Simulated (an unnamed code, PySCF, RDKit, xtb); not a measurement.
# CH2FGe+: from the formula to a structure, part 2 of 2

Only the formula CH2FGe+ is given (charge +1). Aim: find the structure of lowest free energy at 298.15 K, then its properties.

xtb, the unnamed code and PySCF; isolated molecules. The steps go on from the part before.

## 13. Frequencies after a tight-binding relaxation (GFN2-xTB)

start.xyz reads:

```xyz
5
c857
C     -0.031491    -0.166784    -0.676020
F     -0.092071    -0.436946     0.765118
Ge     0.935143     1.284604     0.236038
H      0.503355    -0.994278    -1.164036
H     -1.056656    -0.027965    -1.048480
```

The run is started by

```
xtb start.xyz --gfn 2 --ohess tight --chrg 1
```

Output, cut to the lines that bear on the results:

```text
* xtb version 6.7.1
[...]
          :  # basis functions                  20          :
[...]
          :  # electrons                        16          :
[...]
          :  Hamiltonian                  GFN2-xTB          :
[...]
          :  net charge                          1          :
          :  unpaired electrons                  0          :
[...]
   *** convergence criteria satisfied after 12 iterations ***
[...]
   *** GEOMETRY OPTIMIZATION CONVERGED AFTER 6 ITERATIONS ***
[...]
   *** convergence criteria satisfied after 3 iterations ***
[...]
         ::                     SUMMARY                     ::
         :::::::::::::::::::::::::::::::::::::::::::::::::::::
         :: total energy              -9.335689773691 Eh    ::
         :: gradient norm              0.000118991333 Eh/a0 ::
         :: HOMO-LUMO gap              2.881897412985 eV    ::
         ::.................................................::
         :: SCC energy                -9.375032112299 Eh    ::
         :: -> isotropic ES            0.094093479101 Eh    ::
         :: -> anisotropic ES         -0.011973797441 Eh    ::
         :: -> anisotropic XC          0.001748602275 Eh    ::
         :: -> dispersion             -0.001471493292 Eh    ::
         :: repulsion energy           0.039342338608 Eh    ::
         :: add. restraining           0.000000000000 Eh    ::
         :: total charge               1.000000000000 e     ::
         :::::::::::::::::::::::::::::::::::::::::::::::::::::
[...]
         8        2.0000           -0.6679913             -18.1770 (HOMO)
         9                         -0.5620835             -15.2951 (LUMO)
[...]
     #   Z          covCN         q      C6AA      α(0)
     1   6 C        3.499    -0.026    22.728     7.078
     2   9 F        1.379    -0.068     9.948     3.727
     3  32 Ge       1.487     0.663   243.819    32.809
     4   1 H        0.923     0.216     1.022     1.581
     5   1 H        0.923     0.216     1.022     1.581
[...]
          | TOTAL ENERGY               -9.335689773691 Eh   |
          | TOTAL ENTHALPY             -9.305606631773 Eh   |
          | TOTAL FREE ENERGY          -9.337363229090 Eh   |
          | GRADIENT NORM               0.000118969370 Eh/α |
[...]
```

## 14. Electronic excitations (TD-CAM-B3LYP/def2-SVPD)

An in-house driver calls PySCF's response routines at TD-CAM-B3LYP/def2-SVPD; it has no typed input.

Output:

```text
coarse grid: 22840 points
cycle   1  E = -2215.4622195904  dE = -2.259e-01  |g| = 5.569e-01  |ddm| = 2.459e+00
cycle   2  E = -2215.4592043282  dE =  3.015e-03  |g| = 6.814e-01  |ddm| = 1.335e+00
cycle   3  E = -2215.5216291035  dE = -6.242e-02  |g| = 1.170e-01  |ddm| = 5.129e-01
cycle   4  E = -2215.5236642371  dE = -2.035e-03  |g| = 3.211e-02  |ddm| = 1.226e-01
cycle   5  E = -2215.5238170825  dE = -1.528e-04  |g| = 5.266e-03  |ddm| = 2.936e-02
cycle   6  E = -2215.5238242615  dE = -7.179e-06  |g| = 1.496e-03  |ddm| = 1.019e-02
final grid: 46600 points
cycle   7  E = -2215.5238543290  dE = -3.444e-07  |g| = 1.563e-03  |ddm| = 3.478e-03
cycle   8  E = -2215.5238543029  dE =  2.614e-08  |g| = 1.700e-03  |ddm| = 3.138e-03
cycle   9  E = -2215.5238548553  dE = -5.524e-07  |g| = 1.635e-04  |ddm| = 1.531e-03
cycle  10  E = -2215.5238548608  dE = -5.451e-09  |g| = 5.486e-05  |ddm| = 1.484e-04
cycle  11  E = -2215.5238548621  dE = -1.296e-09  |g| = 1.389e-05  |ddm| = 1.033e-04
cycle  12  E = -2215.5238548621  dE = -6.457e-11  |g| = 2.842e-06  |ddm| = 1.784e-05
converged SCF energy = -2215.5238548621

Static polarisability (au): isotropic 33.636, principal 28.272 29.659 42.978

Singlet excitations
state   eV       nm        f      main configurations
  1   3.3350    371.8   0.00816   H->L 0.99
  2   4.6378    267.3   0.01283   H->L+1 0.98
  3   6.5290    189.9   0.00188   H-1->L 0.98
  4   7.3523    168.6   0.00013   H-1->L+1 0.95
  5   7.4922    165.5   0.08629   H-2->L 0.95
  6   7.9666    155.6   0.21815   H->L+2 0.72, H->L+4 0.10
  7   8.6507    143.3   0.05329   H-2->L+1 0.61, H->L+3 0.16, H->L+4 0.15
  8   9.2468    134.1   0.13749   H->L+3 0.68, H-2->L+1 0.14

Triplet excitations (Tamm-Dancoff, eV): 2.5177 3.5759 5.9795
```

The roots found:

```csv
excited state,energy (eV),strength
1,3.335,0.0082
2,4.638,0.0128
3,6.529,0.0019
4,7.352,0.0001
5,7.492,0.0863
6,7.967,0.2182
7,8.651,0.0533
8,9.247,0.1375
```

## 15. NMR shieldings (GIAO PBE0/pcSseg-1)

An in-house driver calls PySCF's response routines at GIAO PBE0/pcSseg-1; it has no typed input.

Output:

```text
coarse grid: 22840 points
cycle   1  E = -2215.0846153496  dE = -2.545e-01  |g| = 9.283e-01  |ddm| = 2.004e+00
cycle   2  E = -2215.0150928782  dE =  6.952e-02  |g| = 1.130e+00  |ddm| = 1.442e+00
cycle   3  E = -2215.1550469413  dE = -1.400e-01  |g| = 2.840e-01  |ddm| = 6.969e-01
cycle   4  E = -2215.1670331015  dE = -1.199e-02  |g| = 5.913e-02  |ddm| = 1.522e-01
cycle   5  E = -2215.1673717444  dE = -3.386e-04  |g| = 1.441e-02  |ddm| = 3.270e-02
cycle   6  E = -2215.1674141420  dE = -4.240e-05  |g| = 3.808e-03  |ddm| = 1.195e-02
cycle   7  E = -2215.1674183149  dE = -4.173e-06  |g| = 7.820e-04  |ddm| = 4.841e-03
final grid: 46600 points
cycle   8  E = -2215.1674605870  dE =  2.415e-08  |g| = 9.490e-04  |ddm| = 1.711e-03
cycle   9  E = -2215.1674604187  dE =  1.683e-07  |g| = 1.296e-03  |ddm| = 1.996e-03
cycle  10  E = -2215.1674608256  dE = -4.069e-07  |g| = 6.228e-05  |ddm| = 1.047e-03
cycle  11  E = -2215.1674608262  dE = -5.966e-10  |g| = 2.951e-05  |ddm| = 5.375e-05
converged SCF energy = -2215.1674608262

GIAO shielding tensors (ppm)
atom      isotropic    diamagn.    paramagn.     s11        s22        s33       span
  0 C       72.571     252.375    -179.804     58.159     63.481     96.073     37.914
  1 F      456.351     471.360     -15.009    268.414    423.783    676.857    408.443
  2 Ge     715.619    2751.010   -2035.392  -1330.807   1182.648   2295.015   3625.823
  3 H       25.725      26.618      -0.893     22.323     24.456     30.396      8.073
  4 H       25.725      26.775      -1.050     22.324     24.456     30.396      8.072
```

Isotropic shieldings (absolute, not shifts):

| atoms | shielding (ppm) |
| --- | --- |
| C1 | 72.6 |
| F2 | 456.4 |
| Ge3 | 715.6 |
| H4 | 25.73 |
| H5 | 25.73 |

## 16. One electron fewer at the same geometry (PBE0/def2-TZVPD)

input.yaml reads:

```yaml
basis:
  gaussian: {orbitals: def2-TZVPD}
crystal:
  periodic: [false, false, false]
  atoms:
    - {symbol: C, position_ang: [-0.031491, -0.166784, -0.676020]}
    - {symbol: F, position_ang: [-0.092071, -0.436946, 0.765118]}
    - {symbol: Ge, position_ang: [0.935143, 1.284604, 0.236038]}
    - {symbol: H, position_ang: [0.503355, -0.994278, -1.164036]}
    - {symbol: H, position_ang: [-1.056656, -0.027965, -1.048480]}
magnetization: {spin_polarized: true, initial_magnetization: 1}
total_charge: 2
hamiltonian: {xc: pbe0}
```

The run is started by

```
dft run input.yaml --threads 1 --pin off --max-ram 2610MiB --events-out events.jsonl --progress --plain --runs-dir runs
```

Output:

```text
Warning: RAYON_NUM_THREADS=1 ignored (pool sized by the plan → 1); use --threads N
Functional definition: PBE0
  name "PBE0"
  parameter a = 0.25
  parameter kappa = 0.804
  parameter beta = 0.06672455060314922
  exchange = (1 - a)*pbe_x(kappa = kappa, mu = beta*pi^2/3) + a*exact_x
  correlation = pbe_c(beta = beta)
899 factors; their error is unknown
mean field evaluation 1: about -60214.8839 eV, gradient 1.1e2 eV
mean field evaluation 2: about -59816.3523 eV, gradient 2.2e2 eV
mean field evaluation 4: about -60259.9744 eV, gradient 5.1e1 eV
mean field evaluation 8: about -60268.9286 eV, gradient 2.6e-1 eV
mean field evaluation 16: about -60269.1581 eV, gradient 3.0e-4 eV
mean field -60269.15811874 eV, -2214.8507089609 hartree, gradient 7.7e-5 eV, S^2 0.759150; 0 other end points of the search recorded, 0 dependent functions left out
reference -60269.15814619 eV, -2214.8507099698 hartree; 24, 23 occupied and 125, 126 virtual orbitals, 899 factors
Total energy: -60269.15814619 eV, -2214.8507099698 hartree
```

Run time: 16 s. Hardware: 1 thread of AMD EPYC (Zen 3), shared host.

Difference from the parent: 16.68 eV.

## 17. One electron more at the same geometry (PBE0/def2-TZVPD)

input.yaml, as its differences from that of step 16:

```diff
@@ -1,3 +1 @@
-basis:
-  gaussian: {orbitals: def2-TZVPD}
 crystal:
@@ -10,4 +8,11 @@
     - {symbol: H, position_ang: [-1.056656, -0.027965, -1.048480]}
-magnetization: {spin_polarized: true, initial_magnetization: 1}
-total_charge: 2
-hamiltonian: {xc: pbe0}
+basis:
+  gaussian:
+    orbitals: def2-TZVPD
+magnetization:
+  spin_polarized: true
+  initial_magnetization: 1
+hamiltonian:
+  xc: pbe0
+scf:
+  lower_state_search: off
```

The run is started by

```
dft run input.yaml --threads 1 --pin off --max-ram 2610MiB --events-out events.jsonl --progress --plain --runs-dir runs
```

Output, cut to the lines that bear on the results:

```text
Warning: RAYON_NUM_THREADS=1 ignored (pool sized by the plan → 1); use --threads N
Functional definition: PBE0
  name "PBE0"
[...]
899 factors; their error is unknown
[...]
mean field -60292.89551718 eV, -2215.7230422640 hartree, gradient 2.4e-6 eV, S^2 0.755230; 0 other end points of the search recorded, 0 dependent functions left out
reference -60292.89554738 eV, -2215.7230433738 hartree; 25, 24 occupied and 124, 125 virtual orbitals, 899 factors
Total energy: -60292.89554738 eV, -2215.7230433738 hartree
Checks for a lower state left out: stability, starts, cluster_reference, orbital_swaps, neighbouring_geometries, increment
```

Run time: 13 s. Hardware: 1 thread of AMD EPYC (Zen 3), shared host.

Parent less the species with the added electron: 7.05 eV.

## 18. The triplet at the same geometry (PBE0/def2-TZVPD)

input.yaml reads:

```yaml
crystal:
  periodic: [false, false, false]
  atoms:
    - symbol: C
      position_ang: [-0.031491, -0.166784, -0.676020]
    - symbol: F
      position_ang: [-0.092071, -0.436946, 0.765118]
    - symbol: Ge
      position_ang: [0.935143, 1.284604, 0.236038]
    - symbol: H
      position_ang: [0.503355, -0.994278, -1.164036]
    - symbol: H
      position_ang: [-1.056656, -0.027965, -1.048480]
basis:
  gaussian:
    orbitals: def2-TZVPD
total_charge: 1
magnetization:
  spin_polarized: true
  initial_magnetization: 2
hamiltonian:
  xc: {name: PBE0}
```

The run is started by

```
dft run input.yaml --threads 1 --pin off --max-ram 2610MiB --events-out events.jsonl --progress --plain --runs-dir runs
```

Output:

```text
Warning: RAYON_NUM_THREADS=1 ignored (pool sized by the plan → 1); use --threads N
Functional definition: PBE0
  name "PBE0"
  parameter a = 0.25
  parameter kappa = 0.804
  parameter beta = 0.06672455060314922
  exchange = (1 - a)*pbe_x(kappa = kappa, mu = beta*pi^2/3) + a*exact_x
  correlation = pbe_c(beta = beta)
899 factors; their error is unknown
mean field evaluation 1: about -60252.6368 eV, gradient 7.7e1 eV
mean field evaluation 2: about -59934.8915 eV, gradient 2.1e2 eV
mean field evaluation 4: about -60278.2371 eV, gradient 3.9e1 eV
mean field evaluation 8: about -60283.0695 eV, gradient 1.6e-1 eV
mean field evaluation 16: about -60283.2998 eV, gradient 5.8e-4 eV
mean field -60283.29982471 eV, -2215.3704070698 hartree, gradient 1.3e-5 eV, S^2 2.008177; 2 other end points of the search recorded, 0 dependent functions left out
reference -60283.29985400 eV, -2215.3704081463 hartree; 25, 23 occupied and 124, 126 virtual orbitals, 899 factors
Total energy: -60283.29985400 eV, -2215.3704081463 hartree
```

It took 20 s on 1 thread of AMD EPYC (Zen 3), shared host.

It lies 2.54 eV above the singlet.

## 19. Stability of the closed-shell solution (PBE0/def2-SVP)

run.py reads:

```python
from pyscf import gto, dft

mol = gto.Mole()
mol.atom = [
    ('C', (-0.031491, -0.166784, -0.676020)),
    ('F', (-0.092071, -0.436946, 0.765118)),
    ('Ge', (0.935143, 1.284604, 0.236038)),
    ('H', (0.503355, -0.994278, -1.164036)),
    ('H', (-1.056656, -0.027965, -1.048480)),
]
mol.spin = 0
mol.max_memory = 1860
mol.basis = 'def2-svp'
mol.charge = 1
mol.verbose = 3
mol.build()

ks = dft.RKS(mol, xc='pbe0')
ks = ks.density_fit(auxbasis='def2-universal-jkfit')
ks.grids.level = 3
ks.max_cycle = 100
ks.kernel()
if not ks.converged:
    ks = ks.newton().run(ks.mo_coeff, ks.mo_occ)

e_final = ks.e_tot
print('E(%s) = %.9f' % ('PBE0', e_final))
mo_i, mo_e, stable_i, stable_e = ks.stability(internal=True, external=True, return_status=True)
print('stable: internal', stable_i, 'external', stable_e)
```

The run is started by

```
OMP_NUM_THREADS=1 python run.py
```

Output:

```text
converged SCF energy = -2215.03339518584
E(PBE0) = -2215.033395186
<class 'pyscf.df.df_jk.DFRKS'> wavefunction is stable in the internal stability analysis
<class 'pyscf.df.df_jk.DFRKS'> wavefunction is stable in the real -> complex stability analysis
<class 'pyscf.df.df_jk.DFRKS'> wavefunction is stable in the RHF/RKS -> UHF/UKS stability analysis
stable: internal True external True
```

## 20. What came out

What follows sums up all 2 parts.

| quantity | value |
| --- | --- |
| lowest structure found | [CH2]1[F][Ge]1 ‡, singlet, Cs |
| next finalist | [CH2]=[Ge+][F], singlet, 13.3 kcal/mol higher in G |
| share at equilibrium, among the finalists | 100.0 % |
| funnel | 20 starts, 6 minima at GFN2-xTB, 8 screening runs, 3 relaxed, 3 ranked |
| harmonic wavenumbers, lowest and highest (PBE0-D3(BJ)/def2-SVP) | 271 and 3226 cm⁻¹ |
| rotational constants, same geometry | 0.8227, 0.1959, 0.1634 cm⁻¹ |
| HOMO energy (PBE0/def2-TZVPD) | -14.18 eV |
| LUMO energy (PBE0/def2-TZVPD) | -9.28 eV |
| HOMO–LUMO gap (PBE0/def2-TZVPD) | 4.91 eV |
| lowest excitation (TD-CAM-B3LYP/def2-SVPD) | 3.33 eV (f = 0.008) |
| strongest of the states computed, same level | 7.97 eV (f = 0.218) |
| lowest triplet excitation, same level, Tamm-Dancoff | 2.52 eV |
| vertical ionisation energy | 16.68 eV |
| vertical recombination energy (electron added) | 7.05 eV |
| vertical triplet less singlet | +2.54 eV |

**Reading.** The lowest structure found is `[CH2]1[F][Ge]1` ‡. The margin of 13.3 kcal/mol over the next finalist is beyond the usual error of the last level; it says nothing of structures that weren't ranked. r2SCAN-D4/def2-SVP, PBE0-D3(BJ)/def2-SVP and MP2/def2-TZVPP already put its bonding pattern lowest among the structures in one piece; HF/def2-TZVPP favours the triplet [CH2][Ge][F] ‡. A large T1 diagnostic among the finalists warns that one reference determinant may not suffice. It concerns: the finalist [CH2]=[Ge+][F] (singlet). The search is not exhaustive (a finite list of starts, one conformer a finalist), so a lower isomer can't be ruled out.

‡ marks the bonded skeleton alone, with all bonds drawn single: no Lewis structure was assigned that passes a check against the bond lengths.
